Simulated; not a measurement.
# Re3P: one candidate structure, part 3 of 4

Aim: relax Re3P from this start, A15 type (Pm-3n, No. 223), and see where it ends.

DFT PBE, scalar-relativistic, plane waves, PAW.

## Step 4: The relaxation (candidate A)


Input file input.yaml:

```yaml
crystal:
  lattice:
    - [4.8705674433, 0.0, 0.0]
    - [0.0, 4.8705674433, 0.0]
    - [0.0, 0.0, 4.8705674433]
  atoms:
    - { symbol: Re, position: [0.0, 0.5, 0.25] }
    - { symbol: Re, position: [0.0, 0.5, 0.75] }
    - { symbol: Re, position: [0.25, 0.0, 0.5] }
    - { symbol: Re, position: [0.75, 0.0, 0.5] }
    - { symbol: Re, position: [0.5, 0.75, 0.0] }
    - { symbol: Re, position: [0.5, 0.25, 0.0] }
    - { symbol: P, position: [0.0, 0.0, 0.0] }
    - { symbol: P, position: [0.5, 0.5, 0.5] }
basis:
  ecutwfc: 420
kpoints:
  mp_grid: { grid: [8, 8, 8] }
hamiltonian:
  xc: pbe
scf:
  occupations: { method: gaussian, width: 0.1 }
output:
  forces: true
  stress: true
  eigenvalues: true
relax:
  adjacent_minimum: "off"
  f_tol: 0.01
  max_steps: 80
  cell: { stress_tol: 0.05 }
```

Started as:

```sh
$ dft run input.yaml --threads 1 --pin off --max-ram 2560MiB --backend cpu --events-out ev --progress --plain --runs-dir out
```

Output:

```text
Warning: RAYON_NUM_THREADS=1 ignored (pool sized by the plan → 1); use --threads N
Engine: dft, aarch64-unknown-linux-gnu
Pseudopotentials: kind: paw
Pseudopotential: Re, paw, valence charge 15, recommended cutoff 420 eV (normal), Re.paw
Pseudopotential: P, paw, valence charge 5, recommended cutoff 420 eV (normal), P.paw
Functional definition: PBE
  parameter kappa = 0.804
  parameter beta = 0.06672455060314922
  exchange = pbe_x(kappa = kappa, mu = beta*pi^2/3)
  correlation = pbe_c(beta = beta)
Crystal: 8 atoms, lattice volume = 115.542 Å³
Basis set: ecut = 420 eV, 2301 PW (Γ), exchange–correlation on 72×72×72 points (8 copies of the dense FFT grid, shifted against one another)
Bands: 60, of which v1, the nominal top of the filled ones, is band 50 counted from 1 (49 counted from 0)
Symmetry: 48 space group operations
Space group: Pm-3n (ITA 223), of the structure as read, at distance tolerance 4.9e-5 Å
k-points: 35 of 512
Non-local potential: Re, projectors of the file, l = 0: 3, l = 1: 2, l = 2: 2, l = 3: 1
Non-local potential: P, projectors of the file, l = 0: 2, l = 1: 2, l = 2: 2
PAW form: soft (Blöchl's): semilocal exchange-correlation on the pseudo side does not see the compensation charge
PAW one-centre angular grid: Re, 590 points (default); XC on 64 Gauss nodes
PAW one-centre angular grid: P, 110 points (default); XC on 64 Gauss nodes
Initial density: superposition of atomic densities (neutral atoms: chi_scale 0, normalization atom), corrected by the library's trained network
Initial wavefunctions: pseudopotential atomic-orbital guess
Functional: x = pbe(κ = 0.804, μ = 0.2195149727645171), c = pbe(β = 0.06672455060314922)
SCF iter   1: F=—  HF=-66714.953174 eV  |F-HF|=—  |Δ(HF+E_count)|=         —  Δρ=1.10e-2  dr2=1.08e-1  ethr=1.77e-3  ⟨swp⟩=5.3  Hψ=7198  notcnv=0
preconditioner: auto → Kerker (q_TF=auto, 2.663 Å⁻¹)  [metal: Δε(μ)=0.012 eV  Ē_g=6.059 eV  σ=0.100 eV  W_gap=0.07  n_scr=32 (ndim 8)  ℏωp=24.9 eV  f_vac=0.000  D(μ)=5.91/eV (n_scr^D=56)]
SCF iter   2: F=—  HF=-66714.928207 eV  |F-HF|=—  |Δ(HF+E_count)|=   2.50e-2  Δρ=5.72e-3  dr2=3.01e-2  ethr=1.08e-4  ⟨swp⟩=1.0  Hψ=2416  notcnv=0  defer=1
SCF iter   3: F=—  HF=-66714.920262 eV  |F-HF|=—  |Δ(HF+E_count)|=   7.94e-3  Δρ=7.36e-4  dr2=3.51e-4  ethr=3.01e-5  ⟨swp⟩=2.0  Hψ=2890  notcnv=0  defer=1
SCF iter   4: F=—  HF=-66714.920200 eV  |F-HF|=—  |Δ(HF+E_count)|=   6.20e-5  Δρ=1.24e-4  dr2=2.15e-5  ethr=3.51e-7  ⟨swp⟩=2.0  Hψ=3084  notcnv=0  defer=1
SCF iter   5: F=—  HF=-66714.920177 eV  |F-HF|=—  |Δ(HF+E_count)|=   2.29e-5  Δρ=2.86e-5  dr2=6.35e-7  ethr=2.15e-8  ⟨swp⟩=2.0  Hψ=2900  notcnv=0  defer=1
SCF iter   6: F=-66714.920177 eV  HF=-66714.920177 eV  |F-HF|=5.40e-9  |Δ(HF+E_count)|=   1.05e-7  Δρ=4.35e-6  dr2=1.69e-8  ethr=1.00e-10  ⟨swp⟩=8.6  Hψ=8057  notcnv=0
SCF 1 converged in 6 iterations: F = -66714.920177 eV  dr2 = 1.69e-8
relax step   1: F+E_penalty+E_count = -66714.92017683 eV  Δ(F+E_penalty+E_count) = +0.000e0 eV  max|allowed force component| = 1.807e-17 eV/Å  Δτ_max = 0.0000 Å  P = -0.657 GPa  Ω = 115.542 Å³  (6 SCF iters, dr2 threshold 1.00e-7 eV, accepted)
Crystal: 8 atoms, lattice volume = 114.917 Å³
Initial density: handed on by an earlier stage of this run
Initial wavefunctions: those handed on with the density
iter 1 solved again at ethr=7.54e-8 eV; its pass at ethr=3.10e-3 eV (dr2=7.54e-5 eV) is discarded
SCF iter   1: F=—  HF=-66714.920260 eV  |F-HF|=—  |Δ(HF+E_count)|=         —  Δρ=2.75e-4  dr2=9.12e-5  ethr=7.54e-8  ⟨swp⟩=3.4  Hψ=9976  notcnv=0
preconditioner: auto → Kerker (q_TF=auto, 2.666 Å⁻¹)  [metal: Δε(μ)=0.019 eV  Ē_g=6.067 eV  σ=0.100 eV  W_gap=0.11  n_scr=32 (ndim 8)  ℏωp=25.0 eV  f_vac=0.000  D(μ)=5.77/eV (n_scr^D=56)]
SCF iter   2: F=—  HF=-66714.920220 eV  |F-HF|=—  |Δ(HF+E_count)|=   3.99e-5  Δρ=1.58e-4  dr2=3.14e-5  ethr=7.54e-8  ⟨swp⟩=1.2  Hψ=2108  notcnv=0
iter 3 did not close the SCF: its close was put off for the readings that it lacked (scf_convergence_deferred on its scf_iter line)
SCF iter   3: F=-66714.920210 eV  HF=-66714.920210 eV  |F-HF|=1.07e-7  |Δ(HF+E_count)|=   9.89e-6  Δρ=2.20e-5  dr2=3.38e-7  ethr=3.14e-8  ⟨swp⟩=2.0  Hψ=2861  notcnv=0
iter 4 did not close the SCF: its close was put off for the readings that it lacked (scf_convergence_deferred on its scf_iter line)
SCF iter   4: F=-66714.920210 eV  HF=-66714.920210 eV  |F-HF|=2.74e-9  |Δ(HF+E_count)|=   1.15e-7  Δρ=3.44e-6  dr2=9.50e-9  ethr=3.38e-10  ⟨swp⟩=2.1  Hψ=3590  notcnv=0
iter 5 did not close the SCF: its close was put off for the readings that it lacked (scf_convergence_deferred on its scf_iter line)
SCF iter   5: F=-66714.920210 eV  HF=-66714.920210 eV  |F-HF|=2.62e-10  |Δ(HF+E_count)|=   1.32e-9  Δρ=7.28e-7  dr2=5.39e-10  ethr=9.50e-12  ⟨swp⟩=2.1  Hψ=3075  notcnv=0
SCF iter   6: F=-66714.920210 eV  HF=-66714.920210 eV  |F-HF|=0.00e0  |Δ(HF+E_count)|=  1.02e-10  Δρ=1.73e-7  dr2=2.79e-11  ethr=1.00e-12  ⟨swp⟩=1.0  Hψ=5237  notcnv=0
SCF 2 converged in 6 iterations: F = -66714.920210 eV  dr2 = 2.79e-11
relax step   2: F+E_penalty+E_count = -66714.92020998 eV  Δ(F+E_penalty+E_count) = -3.315e-5 eV  max|allowed force component| = 2.544e-17 eV/Å  Δτ_max = 0.0000 Å  P = +0.904 GPa  Ω = 114.917 Å³  energy of the carried Pulay correction = +4.990e-4 eV  (6 SCF iters, dr2 threshold 8.00e-7 eV, rejected (line search))
Crystal: 8 atoms, lattice volume = 115.278 Å³
iter 1 solved again at ethr=2.70e-8 eV; its pass at ethr=3.10e-3 eV (dr2=2.70e-5 eV) is discarded
SCF iter   1: F=—  HF=-66714.920960 eV  |F-HF|=—  |Δ(HF+E_count)|=         —  Δρ=1.60e-4  dr2=3.12e-5  ethr=2.70e-8  ⟨swp⟩=3.1  Hψ=9531  notcnv=0
preconditioner: auto → Kerker (q_TF=auto, 2.664 Å⁻¹)  [metal: Δε(μ)=0.017 eV  Ē_g=6.045 eV  σ=0.100 eV  W_gap=0.10  n_scr=32 (ndim 8)  ℏωp=24.9 eV  f_vac=0.000  D(μ)=5.83/eV (n_scr^D=56)]
SCF iter   2: F=—  HF=-66714.920934 eV  |F-HF|=—  |Δ(HF+E_count)|=   2.61e-5  Δρ=9.19e-5  dr2=1.07e-5  ethr=2.70e-8  ⟨swp⟩=1.2  Hψ=2107  notcnv=0
SCF iter   3: F=—  HF=-66714.920931 eV  |F-HF|=—  |Δ(HF+E_count)|=   2.36e-6  Δρ=1.29e-5  dr2=1.21e-7  ethr=1.07e-8  ⟨swp⟩=2.0  Hψ=2861  notcnv=0
SCF iter   4: F=—  HF=-66714.920932 eV  |F-HF|=—  |Δ(HF+E_count)|=   1.05e-6  Δρ=2.04e-6  dr2=3.41e-9  ethr=1.21e-10  ⟨swp⟩=2.0  Hψ=3470  notcnv=0
SCF iter   5: F=—  HF=-66714.920932 eV  |F-HF|=—  |Δ(HF+E_count)|=  4.37e-10  Δρ=4.53e-7  dr2=2.19e-10  ethr=3.41e-12  ⟨swp⟩=2.0  Hψ=2984  notcnv=0
SCF iter   6: F=-66714.920932 eV  HF=-66714.920932 eV  |F-HF|=1.46e-11  |Δ(HF+E_count)|=  2.91e-11  Δρ=1.19e-7  dr2=1.31e-11  ethr=1.00e-12  ⟨swp⟩=4.1  Hψ=6683  notcnv=0
SCF 3 converged in 6 iterations: F = -66714.920932 eV  dr2 = 1.31e-11
relax step   3: F+E_penalty+E_count = -66714.92093226 eV  Δ(F+E_penalty+E_count) = -7.554e-4 eV  max|allowed force component| = 2.371e-17 eV/Å  Δτ_max = 0.0000 Å  P = -0.004 GPa  Ω = 115.278 Å³  energy of the carried Pulay correction = +2.103e-4 eV  (6 SCF iters, accepted)
Initial wavefunctions: pseudopotential atomic-orbital guess (no wavefunctions were taken with the density)
iter 1 solved again at ethr=5.65e-8 eV; its pass at ethr=3.10e-3 eV (dr2=5.65e-5 eV) is discarded
SCF iter   1: F=—  HF=-66714.920752 eV  |F-HF|=—  |Δ(HF+E_count)|=         —  Δρ=8.31e-6  dr2=1.20e-8  ethr=5.65e-8  ⟨swp⟩=3.6  Hψ=12426  notcnv=0
SCF iter   2: F=—  HF=-66714.920731 eV  |F-HF|=—  |Δ(HF+E_count)|=   2.09e-5  Δρ=4.17e-6  dr2=2.63e-9  ethr=1.20e-11  ⟨swp⟩=2.8  Hψ=4119  notcnv=0
iter 3 did not close the SCF: its close was put off for the readings that it lacked (scf_convergence_deferred on its scf_iter line)
SCF iter   3: F=-66714.920731 eV  HF=-66714.920731 eV  |F-HF|=4.37e-11  |Δ(HF+E_count)|=  7.57e-10  Δρ=4.63e-7  dr2=3.34e-11  ethr=2.63e-12  ⟨swp⟩=3.0  Hψ=3855  notcnv=0
iter 4 did not close the SCF: its close was put off for the readings that it lacked (scf_convergence_deferred on its scf_iter line)
SCF iter   4: F=-66714.920731 eV  HF=-66714.920731 eV  |F-HF|=0.00e0  |Δ(HF+E_count)|=  2.91e-11  Δρ=5.72e-8  dr2=1.34e-12  ethr=1.00e-12  ⟨swp⟩=1.0  Hψ=2100  notcnv=0
iter 5 did not close the SCF: its close was put off for the readings that it lacked (scf_convergence_deferred on its scf_iter line)
SCF iter   5: F=-66714.920731 eV  HF=-66714.920731 eV  |F-HF|=4.37e-11  |Δ(HF+E_count)|=    0.00e0  Δρ=6.74e-9  dr2=3.10e-14  ethr=1.00e-12  ⟨swp⟩=1.0  Hψ=2100  notcnv=0
iter 6 did not close the SCF: its close was put off for the readings that it lacked (scf_convergence_deferred on its scf_iter line)
SCF iter   6: F=-66714.920731 eV  HF=-66714.920731 eV  |F-HF|=2.91e-11  |Δ(HF+E_count)|=  1.46e-11  Δρ=1.14e-9  dr2=1.26e-15  ethr=1.00e-12  ⟨swp⟩=1.0  Hψ=2100  notcnv=0
SCF iter   7: F=-66714.920731 eV  HF=-66714.920731 eV  |F-HF|=2.91e-11  |Δ(HF+E_count)|=  2.91e-11  Δρ=2.42e-10  dr2=3.21e-17  ethr=1.00e-12  ⟨swp⟩=1.0  Hψ=4340  notcnv=0
SCF 4 converged in 7 iterations: F = -66714.920731 eV  dr2 = 3.21e-17
relax step   4: F+E_penalty+E_count = -66714.92073137 eV  Δ(F+E_penalty+E_count) = +2.009e-4 eV  max|allowed force component| = 2.313e-17 eV/Å  Δτ_max = 0.0000 Å  P = -0.004 GPa  Ω = 115.278 Å³  stress off target by 3.86e-3 GPa  SCF on the basis re-selected at this cell (its energy is not comparable with the rows above)  (7 SCF iters)
basis re-selected at this cell: Δ(F+E_penalty+E_count) = +2.009e-4 eV, ΔP = -0.000 GPa vs the last step (what re-selecting the basis moved, of the pressure what is left beyond the Pulay correction that the steps carried, after the strain that the cell walked since its last selection, with what the two solves' SCF thresholds leave and, on support functions, any second-order correction that the steps lacked; it is no measure of the basis error at this ecutwfc). This SCF's stress stands 3.86e-3 GPa from its target on what of the cell is left free (relax.cell.stress_tol is 5.00e-2 GPa) and its largest allowed force component is 2.31e-17 eV/Å (relax.f_tol is 1.00e-2 eV/Å): within both
SCF converged after 7 iterations
Free energy (F): -66714.920731 eV
Harris-Foulkes:  -66714.920731 eV  (|F-HF|=2.91e-11)
Internal energy: -66714.891603 eV  (E = F + TS)
E sigma→0 (E₀):  -66714.906167 eV
Entropy (-TS):   -0.029128 eV (-3.641 meV/atom)
Fermi energy:    22.387369 eV
--- Per-component energies (eV) ---
  E_band       = -525.029090
  E_kinetic    = 3396.662587
  E_local      = -5587.699562  (includes V_loc(G=0)·N_el)
  E_nonlocal   = 363.688506
  E_hartree    = 2062.921700
  E_xc         = -2547.113847
  E_vxc        = -1947.306264  (∫ρ·V_xc dr)
  E_paw        = -53094.436478  (= ΣΔE_a)
  E_vpaw       = -876.217279  (= ΣTr[D̂ρ^β])
  E_aug_tail   = -0.000479  (compensation charges beyond the density's cutoff)
  E_ewald      = -11308.914029
  E_smearing   = -0.029128  (= −TS)
  E_closure    = 0.000000  (closes the sum)
  Σ components = -66714.920731   (vs F -66714.920731, Δ=0.00e0)
--- Forces (eV/Å), atoms counted from 1 ---
  atom   1  Re     0.00000000     0.00000000     0.00000000
  atom   2  Re     0.00000000     0.00000000     0.00000000
  atom   3  Re     0.00000000    -0.00000000     0.00000000
  atom   4  Re    -0.00000000     0.00000000     0.00000000
  atom   5  Re     0.00000000    -0.00000000     0.00000000
  atom   6  Re    -0.00000000     0.00000000     0.00000000
  atom   7  P      0.00000000     0.00000000     0.00000000
  atom   8  P      0.00000000     0.00000000     0.00000000
  max |Σ_I F_I| component: 2.31e-18 eV/Å
--- Stress (GPa, compression-positive) ---
       -0.003856       0.000000       0.000000
        0.000000      -0.003856       0.000000
        0.000000       0.000000      -0.003856
  P = ⅓ Tr σ = -0.0039 GPa (-0.039 kbar)
--- Band table (eV; the first three rows and the last of 35) ---
  k-point 0: bands = ["-58.4560", "-58.4160", "-58.4160", "-58.2548", "-58.2548", "-58.2548", "-21.3389", "-21.3389", "-21.1895", "-20.5746", "-20.5746", "-20.5746", "-20.2093", "-20.2093", "-20.2093", "-20.2026", "-20.2026", "-20.2026", "-20.1008", "-20.1008", "-20.1008", "-19.3778", "-19.3778", "-19.3778", "8.0972", "9.7388", "14.9640", "14.9640", "14.9640", "15.4006", "15.4006", "15.4006", "15.4338", "15.4338", "16.0976", "17.2755", "17.2755", "17.2755", "17.9380", "18.7167", "18.7167", "18.7167", "19.2813", "19.2813", "20.0449", "22.4490", "22.4490", "22.4490", "23.1138", "23.1138", "23.6426", "23.6426", "23.7567", "23.9966", "23.9966", "23.9966", "24.1115", "24.1115", "24.1115", "25.2147"]
  k-point 1: bands = ["-58.4530", "-58.4171", "-58.4115", "-58.2615", "-58.2548", "-58.2548", "-21.3366", "-21.3044", "-21.1636", "-20.5722", "-20.5722", "-20.5583", "-20.2386", "-20.2386", "-20.2156", "-20.2052", "-20.1703", "-20.1703", "-20.1059", "-20.1059", "-20.1049", "-19.4577", "-19.3779", "-19.3779", "8.1950", "9.7158", "14.8458", "14.9279", "15.0012", "15.0012", "15.4574", "15.4574", "15.4625", "15.8301", "16.3758", "17.1392", "17.2566", "17.2566", "17.9817", "18.7098", "18.7454", "18.7454", "19.3360", "19.3481", "20.3435", "22.0518", "22.3356", "22.3356", "22.9046", "23.2341", "23.3514", "23.4710", "23.6252", "23.7982", "23.7982", "23.9288", "23.9288", "24.2231", "24.2414", "25.1243"]
  k-point 2: bands = ["-58.4460", "-58.4203", "-58.3968", "-58.2803", "-58.2548", "-58.2548", "-21.3298", "-21.2790", "-21.0133", "-20.5668", "-20.5668", "-20.5135", "-20.2618", "-20.2618", "-20.2533", "-20.1935", "-20.1419", "-20.1419", "-20.1169", "-20.1169", "-20.1167", "-19.6814", "-19.3783", "-19.3783", "8.4663", "9.6412", "14.2159", "14.5179", "15.0857", "15.0857", "15.6041", "15.6041", "15.8727", "16.4803", "16.7752", "16.9919", "17.2799", "17.2799", "18.1034", "18.6779", "18.6963", "18.6963", "19.3686", "19.3697", "20.9570", "21.3259", "22.1060", "22.1060", "22.8426", "22.9757", "22.9876", "23.1609", "23.3246", "23.3246", "23.4060", "23.7570", "23.7570", "24.3924", "24.4940", "24.9031"]
  k-point 34: bands = ["-58.3426", "-58.3426", "-58.3426", "-58.3426", "-58.3426", "-58.3426", "-20.4955", "-20.4955", "-20.4487", "-20.4487", "-20.4487", "-20.4487", "-20.4487", "-20.4487", "-20.2030", "-20.2030", "-20.2030", "-20.2030", "-20.2030", "-20.2030", "-20.1641", "-20.1641", "-20.1641", "-20.1641", "9.9109", "9.9109", "14.9833", "14.9833", "14.9833", "14.9833", "14.9833", "14.9833", "17.5858", "17.5858", "17.5858", "17.5858", "17.5858", "17.5858", "19.2603", "19.2603", "19.2603", "19.2603", "19.4902", "19.4902", "19.4902", "19.4902", "19.4902", "19.4902", "22.3574", "22.3574", "22.3574", "22.3574", "22.3574", "22.3574", "23.2011", "23.2011", "23.2011", "23.2011", "23.2011", "23.2011"]
--- Relaxed structure (3 steps of the walk, 2 accepted, 1 SCFs on fresh bases) ---
  F+E_penalty+E_count = -66714.92073137 eV   max|allowed force component| = 2.313e-17 eV/Å   (the final SCF, on the basis selected at the relaxed cell)
  cell:  # Å, volume = 115.2779 Å³
    - [4.866858670894146, 2.728400754548584e-34, 0.0]
    - [2.4074124304840452e-34, 4.866858670894146, 0.0]
    - [0.0, 0.0, 4.866858670894146]
  atoms:
    - { symbol: Re, position: [-5.020006966690819e-37, 0.5, 0.25] }
    - { symbol: Re, position: [-2.1495927267624854e-36, 0.5, 0.75] }
    - { symbol: Re, position: [0.25, 1.3097069457969048e-35, 0.5] }
    - { symbol: Re, position: [0.75, -1.1616810993432e-35, 0.5] }
    - { symbol: Re, position: [0.5, 0.75, -8.237960150467016e-37] }
    - { symbol: Re, position: [0.5, 0.25, -8.237960150467016e-37] }
    - { symbol: P, position: [-2.149592726762487e-36, -8.366678277818074e-38, -8.237960150467016e-37] }
    - { symbol: P, position: [0.5, 0.5, 0.5] }
```

Wall time 59 s (1 thread of Arm Neoverse V2, shared host); peak memory 0.48 GiB.

Step by step:

```csv
step,energy from step 1 (eV/cell),largest force component (eV/Å),pressure (GPa),volume (Å³)
1,0.0000,0.0000,-0.66,115.54
2,0.0000,0.0000,0.90,114.92
3,-0.0008,0.0000,0.00,115.28
4,-0.0006,0.0000,0.00,115.28
```

Step 1 is the start. Step 4 repeats the geometry before it on a plane-wave basis chosen anew for that cell, so its energy need not be comparable with the rows above. Step 2 was tried and not accepted.

|  | before | after | change |
| --- | --- | --- | --- |
| a (Å) | 4.871 | 4.867 | -0.1 % |
| b (Å) | 4.871 | 4.867 | -0.1 % |
| c (Å) | 4.871 | 4.867 | -0.1 % |
| volume (Å³/atom) | 14.44 | 14.41 | -0.2 % |
| shortest distance (Å) | 2.435 | 2.433 | -0.1 % |
| space group (0.01 Å) | Pm-3n | Pm-3n | same |

Forces and stress were held to the start's 48 operations: a distortion of lower symmetry was not tested.

## Step 5: The same system, input altered

input.yaml: that of step 4 with these lines changed.

```diff
@@ -2,5 +2,5 @@
   lattice:
-    - [4.8705674433, 0.0, 0.0]
-    - [0.0, 4.8705674433, 0.0]
-    - [0.0, 0.0, 4.8705674433]
+    - [4.8668586709, 0.0, 0.0]
+    - [0.0, 4.8668586709, 0.0]
+    - [0.0, 0.0, 4.8668586709]
   atoms:
@@ -21,11 +21,7 @@
 scf:
-  occupations: { method: gaussian, width: 0.1 }
+  occupations: { method: fixed }
+  max_iter: 75
 output:
   forces: true
+  eigenvalues: true
   stress: true
-  eigenvalues: true
-relax:
-  adjacent_minimum: "off"
-  f_tol: 0.01
-  max_steps: 80
-  cell: { stress_tol: 0.05 }
```

Started as:

```sh
$ dft run input.yaml --threads 1 --pin off --max-ram 2560MiB --backend cpu --events-out ev --progress --plain --runs-dir out
```

Output, cut to the lines that bear on the results:

```text
Warning: RAYON_NUM_THREADS=1 ignored (pool sized by the plan → 1); use --threads N
[...]
[... 4 set-up lines as earlier in the session ...]
[...]
Crystal: 8 atoms, lattice volume = 115.278 Å³
Basis set: ecut = 420 eV, 2301 PW (Γ), exchange–correlation on 72×72×72 points (8 copies of the dense FFT grid, shifted against one another)
[...]
WARN: a fill by count may have filled part of one level: at k-index 34 the highest filled band, 22.339121 eV, and the lowest empty band, 22.339121 eV, stand 3.553e-15 eV apart, within the solve's uncertainty, 3.162e-4 eV. If they are one level, whatever splits it, however little, can move [...]
  atom   2  Re    -0.00000000    -0.00000000    -0.00000000
  atom   3  Re     0.00000000     0.00000000     0.00000000
  atom   4  Re    -0.00000000    -0.00000000     0.00000000
  atom   5  Re     0.00000000     0.00000000     0.00000000
  atom   6  Re     0.00000000     0.00000000    -0.00000000
  atom   7  P     -0.00000000     0.00000000     0.00000000
  atom   8  P      0.00000000    -0.00000000     0.00000000
[...]
--- Stress (GPa, compression-positive) ---
        1.342451       0.000000       0.000000
        0.000000       1.342451       0.000000
        0.000000       0.000000       1.342451
  P = ⅓ Tr σ = 1.3425 GPa (13.425 kbar)
--- Band table (eV; the first three rows and the last of 35) ---
[...]
```

It took 14 s on 1 thread of Arm Neoverse V2, shared host; peak memory 0.45 GiB.

## Step 6: A look at that input

This run ends as converged, with warnings (band overlap at count, metallic iterate, unresolved pair at count). Its log warns: «a fill by count may have filled part of one level: at k-index 34 the highest filled band, 22.339121 eV, and the lowest empty band, 22.339121 eV ...»

Look at the input: scf.occupations.method is fixed; scf.occupations.width is missing. What could go wrong: fixed occupations where they can't hold. The run converged, but that does not make its result sound.

To undo it: set scf.occupations.method to gaussian and scf.occupations.width to 0.1.

```csv
run,ending,energy change,pressure (GPa),gap (eV),force (eV/Å),cycles,time
step 4,converged,0,0.0,0.00,0.00,-,59 s
altered,converged,+50.1 meV/atom (σ→0),1.3,0.00,0.00,6,14 s
```

Changing the smearing moves the energy by +50.1 meV/atom (σ→0 values), and the pressure goes from 0.0 to 1.3 GPa.

## Step 7: Reference for the rattle test (candidate A)

Input file input.yaml:

```yaml
crystal:
  lattice:
    - [4.8668586709, 0.0, 0.0]
    - [0.0, 4.8668586709, 0.0]
    - [0.0, 0.0, 4.8668586709]
  atoms:
    - { symbol: Re, position: [1.0, 0.5, 0.25] }
    - { symbol: Re, position: [1.0, 0.5, 0.75] }
    - { symbol: Re, position: [0.25, 0.0, 0.5] }
    - { symbol: Re, position: [0.75, 0.0, 0.5] }
    - { symbol: Re, position: [0.5, 0.75, 0.0] }
    - { symbol: Re, position: [0.5, 0.25, 0.0] }
    - { symbol: P, position: [0.0, 0.0, 0.0] }
    - { symbol: P, position: [0.5, 0.5, 0.5] }
basis:
  ecutwfc: 420
kpoints:
  mp_grid: { grid: [6, 6, 6] }
hamiltonian:
  xc: pbe
scf:
  occupations: { method: gaussian, width: 0.1 }
output:
  forces: true
  stress: true
  eigenvalues: true
```

Started as:

```sh
$ dft run input.yaml --threads 1 --pin off --max-ram 2560MiB --backend cpu --events-out ev --progress --plain --runs-dir out
```

Output, cut to the lines that bear on the results:

```text
[...]
SCF converged after 6 iterations
Free energy (F): -66714.876333 eV
[...]
E sigma→0 (E₀):  -66714.854631 eV
Entropy (-TS):   -0.043404 eV (-5.425 meV/atom)
Fermi energy:    22.371804 eV
[...]
--- Forces (eV/Å), atoms counted from 1 ---
  atom   1  Re     0.00000000     0.00000000     0.00000000
  atom   2  Re     0.00000000     0.00000000    -0.00000000
  atom   3  Re     0.00000000     0.00000000     0.00000000
[...]
  atom   5  Re    -0.00000000    -0.00000000     0.00000000
  atom   6  Re     0.00000000     0.00000000     0.00000000
  atom   7  P     -0.00000000     0.00000000     0.00000000
  atom   8  P     -0.00000000    -0.00000000     0.00000000
[...]
--- Stress (GPa, compression-positive) ---
       -0.090514       0.000000       0.000000
        0.000000      -0.090514       0.000000
        0.000000       0.000000      -0.090514
  P = ⅓ Tr σ = -0.0905 GPa (-0.905 kbar)
--- Band table (eV; the first three rows and the last of 20) ---
[...]
```

Run time: 7 s. Hardware: 1 thread of Arm Neoverse V2, shared host; peak memory 0.4 GiB.

(Continued in part 4 of 4.)
